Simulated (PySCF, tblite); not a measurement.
**C5H13BSe: geometry, infrared bands and NMR shifts**

What infrared bands and NMR shifts should C5H13BSe (`CB[C@@H](C)C[Se]C`) show?

Computed with tblite 0.8.0 and PySCF 2.14.0, with density-fitted response routines of our own, on a single molecule in the gas phase. Atoms count from 0, in the outputs and in this text.

### 1 The molecule as given

20 atoms, charge 0, multiplicity 1; geometry from: force field or distance geometry start.

Bonds of the start (Å): C0–B1 1.58, B1–C2 1.62, C2–C3 1.52, C2–C4 1.53, C4–Se5 1.95, Se5–C6 1.95, C0–H7 1.12, C0–H8 1.11, C0–H9 1.12, B1–H10 1.18, C2–H11 1.11, C3–H12 1.10, C3–H13 1.12, C3–H14 1.12, C4–H15 1.11, C4–H16 1.12, C6–H17 1.11, C6–H18 1.11, C6–H19 1.12.

### 2 Relaxing the molecule with GFN2-xTB

What the job is given:

```
{"job": {"kind": "relax", "xc": "GFN2-xTB", "basis": "xTB"}, "charge": 0, "multiplicity": 1}
C     -2.732100     1.429500    -0.199500
B     -1.739600     0.263600    -0.572000
C     -0.598800    -0.206200     0.483600
C     -0.832100    -1.664200     0.852400
C      0.786400     0.019800    -0.116500
Se     2.183400    -0.199000     1.221000
C      3.599300     0.164300    -0.073800
H     -2.163000     2.367200     0.003700
H     -3.432100     1.598900    -1.044400
H     -3.326000     1.154500     0.709600
H     -1.818300    -0.276900    -1.615400
H     -0.710600     0.418100     1.396900
H     -0.723500    -2.332000    -0.015400
H     -0.097000    -1.988600     1.632100
H     -1.852700    -1.801600     1.287400
H      0.964200    -0.686300    -0.949400
H      0.868600     1.061900    -0.514700
H      3.563700    -0.598600    -0.883100
H      3.467000     1.179800    -0.491900
H      4.588000     0.106400     0.444400
```

On the command line:

```sh
OMP_NUM_THREADS=1 python probes_run.py task.json out
```

This one command runs all jobs of the session in turn.

The log of the run:

```text
step      E/eV     max force
  0    -590.72872    1.203
  1    -590.84430    0.629
  2    -590.89128    0.383
  3    -590.90132    0.220
  4    -590.90708    0.176
  5    -590.90949    0.142
  6    -590.91381    0.146
  7    -590.91610    0.106
  8    -590.91760    0.076
  9    -590.91850    0.062
 10    -590.91937    0.062
 11    -590.92010    0.058
 12    -590.92063    0.058
 13    -590.92102    0.054
 14    -590.92140    0.049
 15    -590.92177    0.048
 16    -590.92209    0.045
 17    -590.92240    0.055
 18    -590.92270    0.045
 19    -590.92293    0.040
 20    -590.92308    0.035
 21    -590.92318    0.034
 22    -590.92331    0.034
 23    -590.92348    0.032
 24    -590.92367    0.034
 25    -590.92388    0.035
 26    -590.92410    0.042
 27    -590.92432    0.043
 28    -590.92450    0.028
 29    -590.92463    0.028
 30    -590.92475    0.028
 31    -590.92487    0.036
 32    -590.92498    0.025
 33    -590.92504    0.016
 34    -590.92509    0.017
 35    -590.92514    0.025
 36    -590.92520    0.025
 37    -590.92526    0.021
 38    -590.92532    0.020
 39    -590.92540    0.023
 40    -590.92552    0.041
 41    -590.92572    0.049
 42    -590.92597    0.039
 43    -590.92620    0.042
 44    -590.92636    0.035
 45    -590.92646    0.023
 46    -590.92653    0.016
 47    -590.92657    0.015
 48    -590.92660    0.017
 49    -590.92664    0.018
 50    -590.92667    0.015
 51    -590.92671    0.013
 52    -590.92675    0.019
 53    -590.92681    0.023
 54    -590.92689    0.028
 55    -590.92702    0.033
 56    -590.92718    0.036
 57    -590.92737    0.034
 58    -590.92758    0.040
 59    -590.92784    0.047
 60    -590.92811    0.037
 61    -590.92833    0.030
 62    -590.92847    0.025
 63    -590.92861    0.034
 64    -590.92878    0.035
 65    -590.92897    0.044
 66    -590.92916    0.030
 67    -590.92932    0.024
 68    -590.92943    0.028
 69    -590.92962    0.037
 70    -590.92980    0.036
 71    -590.92998    0.038
 72    -590.93014    0.057
 73    -590.93029    0.040
 74    -590.93045    0.030
 75    -590.93058    0.029
 76    -590.93070    0.031
 77    -590.93085    0.025
 78    -590.93096    0.020
 79    -590.93104    0.017
 80    -590.93113    0.031
 81    -590.93126    0.041
 82    -590.93141    0.036
 83    -590.93155    0.022
 84    -590.93165    0.022
 85    -590.93172    0.022
 86    -590.93181    0.031
 87    -590.93190    0.021
 88    -590.93196    0.012
 89    -590.93198    0.012
 90    -590.93201    0.014
 91    -590.93205    0.014
 92    -590.93211    0.018
 93    -590.93218    0.018
 94    -590.93223    0.016
 95    -590.93226    0.019
 96    -590.93230    0.014
 97    -590.93235    0.016
 98    -590.93241    0.015
 99    -590.93245    0.016
100    -590.93251    0.018
101    -590.93259    0.022
102    -590.93273    0.030
103    -590.93293    0.031
104    -590.93315    0.026
105    -590.93333    0.026
106    -590.93347    0.027
107    -590.93363    0.030
108    -590.93379    0.026
109    -590.93393    0.023
110    -590.93405    0.022
111    -590.93416    0.020
112    -590.93426    0.021
113    -590.93436    0.029
114    -590.93442    0.018
115    -590.93451    0.022
116    -590.93462    0.024
117    -590.93477    0.023
118    -590.93496    0.026
119    -590.93520    0.035
120    -590.93542    0.040
121    -590.93566    0.041
122    -590.93596    0.039
123    -590.93634    0.044
124    -590.93679    0.050
125    -590.93729    0.062
126    -590.93766    0.092
127    -590.93832    0.102
128    -590.93910    0.074
129    -590.94030    0.062
130    -590.94153    0.068
131    -590.94248    0.069
132    -590.94324    0.072
133    -590.94389    0.061
134    -590.94415    0.110
135    -590.94418    0.104
136    -590.94507    0.045
137    -590.94539    0.047
138    -590.94563    0.073
139    -590.94586    0.068
140    -590.94616    0.054
141    -590.94658    0.040
142    -590.94693    0.045
143    -590.94713    0.054
144    -590.94732    0.051
145    -590.94749    0.025
146    -590.94773    0.026
147    -590.94780    0.016
148    -590.94787    0.014
149    -590.94790    0.013
150    -590.94792    0.013
151    -590.94795    0.012
152    -590.94798    0.011
153    -590.94801    0.012
154    -590.94804    0.014
155    -590.94810    0.018
156    -590.94819    0.023
157    -590.94832    0.025
158    -590.94844    0.029
159    -590.94859    0.031
160    -590.94875    0.032
161    -590.94904    0.035
162    -590.94918    0.033
163    -590.94933    0.031
164    -590.94945    0.019
165    -590.94957    0.017
166    -590.94970    0.018
167    -590.94978    0.022
168    -590.94984    0.018
169    -590.94984    0.033
170    -590.94991    0.013
171    -590.94994    0.013
172    -590.95001    0.017
173    -590.95007    0.019
174    -590.95015    0.020
175    -590.95024    0.023
176    -590.95038    0.025
177    -590.95049    0.026
178    -590.95060    0.030
179    -590.95067    0.037
180    -590.95080    0.021
181    -590.95091    0.024
182    -590.95104    0.018
183    -590.95113    0.014
184    -590.95118    0.013
185    -590.95122    0.014
186    -590.95125    0.012
187    -590.95127    0.014
188    -590.95129    0.010
189    -590.95130    0.014
190    -590.95131    0.012
191    -590.95132    0.012
192    -590.95134    0.012
193    -590.95135    0.012
194    -590.95136    0.013
195    -590.95137    0.011
196    -590.95140    0.011
197    -590.95143    0.015
198    -590.95148    0.020
199    -590.95153    0.017
200    -590.95158    0.014
201    -590.95161    0.011
202    -590.95163    0.012
203    -590.95165    0.014
204    -590.95167    0.008
```

Step by step: (not every step is listed)

| step | energy from step 0 (eV) | largest force (eV/Å) |
| --- | --- | --- |
| 0 | 0.0000 | 1.2034 |
| 1 | -0.1156 | 0.6287 |
| 2 | -0.1626 | 0.3833 |
| 3 | -0.1726 | 0.2199 |
| 4 | -0.1784 | 0.1762 |
| 5 | -0.1808 | 0.1421 |
| 6 | -0.1851 | 0.1456 |
| 7 | -0.1874 | 0.1064 |
| 8 | -0.1889 | 0.0757 |
| 27 | -0.1956 | 0.0429 |
| 46 | -0.1978 | 0.0157 |
| 65 | -0.2003 | 0.0445 |
| 84 | -0.2029 | 0.0217 |
| 103 | -0.2042 | 0.0315 |
| 122 | -0.2072 | 0.0393 |
| 141 | -0.2179 | 0.0397 |
| 160 | -0.2200 | 0.0323 |
| 179 | -0.2219 | 0.0375 |
| 198 | -0.2228 | 0.0196 |
| 199 | -0.2228 | 0.0173 |
| 200 | -0.2229 | 0.0142 |
| 201 | -0.2229 | 0.0112 |
| 202 | -0.2229 | 0.0124 |
| 203 | -0.2229 | 0.0140 |
| 204 | -0.2230 | 0.0082 |

Close pairs (by a distance rule), those that changed most:

| bond | before (Å) | after (Å) | change (Å) |
| --- | --- | --- | --- |
| C4–Se5 | 1.946 | 1.986 | +0.040 |
| B1–C2 | 1.624 | 1.587 | -0.037 |
| C0–H9 | 1.120 | 1.087 | -0.033 |
| C6–H19 | 1.118 | 1.086 | -0.032 |
| C3–H14 | 1.118 | 1.087 | -0.031 |
| C3–H13 | 1.120 | 1.092 | -0.028 |
| C4–H16 | 1.119 | 1.092 | -0.026 |
| C6–H17 | 1.113 | 1.087 | -0.025 |

The next job starts from the end point, and lists it.

### 3 Infrared spectrum with GFN2-xTB

What the job is given:

```
{"job": {"kind": "ir", "xc": "GFN2-xTB", "basis": "xTB"}, "charge": 0, "multiplicity": 1}
C     -2.977291     1.130948    -0.101383
B     -1.631592     0.528680    -0.634493
C     -0.527987     0.004371     0.378579
C     -0.952470    -1.396020     0.854598
C      0.864871    -0.049393    -0.231462
Se     2.269468    -0.583521     1.067494
C      3.780439     0.032657     0.001935
H     -3.084565     2.160247    -0.445299
H     -3.834243     0.600698    -0.515824
H     -3.075517     1.134807     0.981210
H     -1.457428     0.439047    -1.791182
H     -0.478661     0.640492     1.270761
H     -1.023303    -2.080770     0.012080
H     -0.209185    -1.784583     1.553257
H     -1.916297    -1.359766     1.355402
H      0.910304    -0.762220    -1.057551
H      1.169673     0.935531    -0.591802
H      3.776835    -0.485038    -0.954369
H      3.703167     1.107288    -0.146058
H      4.688633    -0.202775     0.549210
```

The log of the run:

```text
mode    cm-1     km/mol
  1      30.7      2.47
  2      39.9      0.48
  3      73.8      1.33
  4      78.8      2.75
  5     107.0      2.25
  6     145.2      0.13
  7     180.9      0.46
  8     187.4      0.08
  9     222.2      0.04
 10     281.4      0.65
 11     310.2      0.89
 12     435.9      2.38
 13     576.0     23.85
 14     608.2      2.68
 15     619.6      8.04
 16     774.0      0.52
 17     811.6     90.73
 18     822.3     50.99
 19     874.5     25.81
 20     886.9      9.76
 21     906.8      8.65
 22     945.3     25.34
 23    1004.5     12.24
 24    1024.9     15.93
 25    1060.5     19.49
 26    1099.7     31.46
 27    1127.3     82.70
 28    1193.1     35.66
 29    1200.8     19.60
 30    1258.7    104.62
 31    1288.5     15.68
 32    1316.0     27.90
 33    1380.3     39.60
 34    1399.6      2.96
 35    1433.4      6.64
 36    1439.3      3.42
 37    1441.1      3.26
 38    1478.9      0.84
 39    1487.8      7.27
 40    1488.8      2.78
 41    1496.7      1.23
 42    2618.4    123.39
 43    2914.1     24.70
 44    2945.1     35.72
 45    2950.5     20.61
 46    2978.5     53.95
 47    2994.6     18.71
 48    3001.1     12.48
 49    3007.8     19.16
 50    3014.7     19.94
 51    3027.8     33.05
 52    3035.9     12.12
 53    3040.0     18.22
 54    3042.3     42.81
```

The strongest bands and the atoms that carry them (share of the mass-weighted mode):

| cm⁻¹ | km/mol | atoms |
| --- | --- | --- |
| 812 | 90.7 | B1 15 %, H16 15 %, H15 13 %, H8 12 % |
| 822 | 51.0 | B1 14 %, H16 14 %, H15 12 %, H7 12 % |
| 1127 | 82.7 | H11 22 %, B1 19 %, H15 18 %, H10 11 % |
| 1259 | 104.6 | H11 42 %, C2 24 % |
| 1380 | 39.6 | H7 32 %, H8 32 %, H9 18 %, C0 17 % |
| 2618 | 123.4 | H10 92 % |
| 2978 | 54.0 | H13 92 % |
| 3042 | 42.8 | H14 74 %, H9 18 % |

### 4 Nuclear shieldings: PBE0/pcSseg-1

The job, as its differences from that of step 3:

```diff
@@ -1,2 +1,2 @@
-{"job": {"kind": "ir", "xc": "GFN2-xTB", "basis": "xTB"}, "charge": 0, "multiplicity": 1}
+{"job": {"kind": "nmr", "xc": "PBE0", "basis": "pcSseg-1"}, "charge": 0, "multiplicity": 1}
 C     -2.977291     1.130948    -0.101383
```

Level: GIAO PBE0/pcSseg-1 NMR shielding, non-relativistic, gas phase.

The log of the run:

```text
coarse grid: 70552 points
cycle   1  E = -2623.8353369001  dE = -6.528e-01  |g| = 7.733e-01  |ddm| = 3.878e+00
cycle   2  E = -2623.8335395470  dE =  1.797e-03  |g| = 5.874e-01  |ddm| = 7.804e-01
cycle   3  E = -2623.8906553572  dE = -5.712e-02  |g| = 1.346e-01  |ddm| = 5.224e-01
cycle   4  E = -2623.8949429760  dE = -4.288e-03  |g| = 3.285e-02  |ddm| = 1.653e-01
cycle   5  E = -2623.8952342556  dE = -2.913e-04  |g| = 1.047e-02  |ddm| = 4.407e-02
cycle   6  E = -2623.8952599161  dE = -2.566e-05  |g| = 1.457e-03  |ddm| = 9.364e-03
cycle   7  E = -2623.8952603535  dE = -4.374e-07  |g| = 7.593e-04  |ddm| = 2.078e-03
final grid: 150160 points
cycle   8  E = -2623.8952184185  dE =  3.654e-08  |g| = 1.025e-03  |ddm| = 2.556e-03
cycle   9  E = -2623.8952181474  dE =  2.711e-07  |g| = 1.435e-03  |ddm| = 2.082e-03
cycle  10  E = -2623.8952186848  dE = -5.374e-07  |g| = 1.011e-04  |ddm| = 1.264e-03
cycle  11  E = -2623.8952186873  dE = -2.553e-09  |g| = 8.710e-06  |ddm| = 9.561e-05
cycle  12  E = -2623.8952186873  dE = -1.228e-11  |g| = 4.943e-06  |ddm| = 1.389e-05
converged SCF energy = -2623.8952186873

GIAO shielding tensors (ppm)
atom      isotropic    diamagn.    paramagn.     s11        s22        s33       span
  0 C      171.669     252.639     -80.970    146.130    183.629    185.248     39.118
  1 B       11.463     191.794    -180.331    -61.547    -20.622    116.558    178.105
  2 C      147.260     250.043    -102.783    126.163    148.617    166.999     40.836
  3 C      173.034     248.382     -75.349    157.630    174.629    186.842     29.212
  4 C      140.570     249.656    -109.086     98.537    157.710    165.463     66.926
  5 Se    1695.965    2999.949   -1303.985   1333.315   1548.976   2205.602    872.287
  6 C      171.651     247.549     -75.899    155.086    171.894    187.973     32.887
  7 H       30.744      28.837       1.906     27.165     28.242     36.824      9.659
  8 H       30.670      28.284       2.386     27.298     28.122     36.590      9.292
  9 H       30.554      31.777      -1.223     26.925     31.177     33.560      6.635
 10 H       24.171      31.433      -7.262     17.332     26.637     28.546     11.215
 11 H       29.726      33.805      -4.079     24.313     30.553     34.313     10.000
 12 H       31.244      31.150       0.094     27.563     28.610     37.560      9.997
 13 H       30.152      30.756      -0.604     23.644     32.449     34.364     10.720
 14 H       30.839      30.792       0.047     25.587     28.964     37.967     12.379
 15 H       28.478      33.234      -4.756     23.047     27.600     34.787     11.740
 16 H       29.115      34.033      -4.918     22.655     29.847     34.843     12.188
 17 H       29.656      29.443       0.213     23.294     27.277     38.399     15.105
 18 H       29.598      29.820      -0.222     23.434     27.440     37.922     14.488
 19 H       29.981      27.781       2.200     24.052     26.451     39.439     15.387
```

Wall time 48 s (1 thread of Arm Neoverse V1, shared host); peak memory 1 GiB.

Shifts follow as δ = σ(reference) − σ, with reference shieldings (ppm) from runs at the same level and on the same kind of geometry: 1H TMS 31.72, 13C TMS 186.9, 11B BF3·OEt2 100.1, 77Se Me2Se 1758. The references are single molecules in the gas phase. Atoms listed in one row are averaged.

| atoms | environment | σ (ppm) | δ (ppm) |
| --- | --- | --- | --- |
| C4 | sp3 CH2 bonded to Se | 140.6 | 46.4 |
| C2 | sp3 CH bonded to B | 147.3 | 39.7 |
| C6 | methyl carbon bonded to Se | 171.7 | 15.3 |
| C0 | methyl carbon bonded to B | 171.7 | 15.3 |
| C3 | methyl carbon | 173.0 | 13.9 |
| H10 | hydrogen on a boron bonded to 2 C | 24.17 | 7.55 |
| H15 | hydrogen on an sp3 CH2 bonded to Se | 28.48 | 3.24 |
| H16 | hydrogen on an sp3 CH2 bonded to Se | 29.12 | 2.60 |
| H11 | hydrogen on an sp3 CH bonded to B | 29.73 | 1.99 |
| H17, H18, H19 | hydrogen on a methyl carbon bonded to Se | 29.75 | 1.97 |
| H7, H8, H9 | hydrogen on a methyl carbon bonded to B | 30.66 | 1.06 |
| H12, H13, H14 | hydrogen on a methyl carbon | 30.75 | 0.97 |
| B1 | boron bonded to 2 C, H | 11.5 | 88.6 |
| Se5 | selenium bonded to 2 C | 1696 | 62 |

The run also stored atomic charges by several schemes (e):

| atoms | Mulliken | IAO | Hirshfeld | ESP fit |
| --- | --- | --- | --- | --- |
| C0 | -0.52 | -0.58 | -0.19 | -0.65 |
| B1 | 0.34 | 0.22 | 0.19 | 0.42 |
| C2 | -0.48 | -0.24 | -0.10 | 0.33 |
| C3 | -0.25 | -0.40 | -0.11 | -0.49 |
| C4 | -0.23 | -0.34 | -0.08 | -0.87 |
| Se5 | -0.17 | 0.09 | 0.01 | -0.06 |
| C6 | -0.34 | -0.54 | -0.14 | -0.57 |

Mayer bond orders: C0–B1 1.07, B1–C2 0.95, C2–C3 1.02, C2–C4 1.02, C4–Se5 0.99, Se5–C6 1.03.

### 5 Results

```
                                                              quantity                                         value
                             strongest single infrared mode (GFN2-xTB)                         2618 cm⁻¹, 123 km/mol
                                          zero-point energy (GFN2-xTB)                                104.5 kcal/mol
                                13C shifts against TMS (PBE0/pcSseg-1)              46.4, 39.7, 15.3, 15.3, 13.9 ppm
1H shifts against TMS (PBE0/pcSseg-1, means over atoms taken as alike)  7.55, 3.24, 2.60, 1.99, 1.97, 1.06, 0.97 ppm
                           11B shifts against BF3·OEt2 (PBE0/pcSseg-1)                                      88.6 ppm
                             77Se shifts against Me2Se (PBE0/pcSseg-1)                                        62 ppm
```

In words: The optimisation took 204 steps and gained 0.223 eV; among the close pairs (by a distance rule), C4–Se5 changed most, from 1.946 to 1.986 Å. All 54 modes are real, so the xTB geometry is a minimum. The strongest single mode, at 2618 cm⁻¹, moves mainly H10. GFN2-xTB is a fitted tight-binding method: band positions and strengths are rough. Its intensities can rank the bands wrongly. At PBE0/pcSseg-1: The largest span, 872 ppm, is at Se5, where the paramagnetic term is -1304 ppm. Spin-orbit coupling is left out, which matters for shieldings and couplings at and beside the heavy atoms.
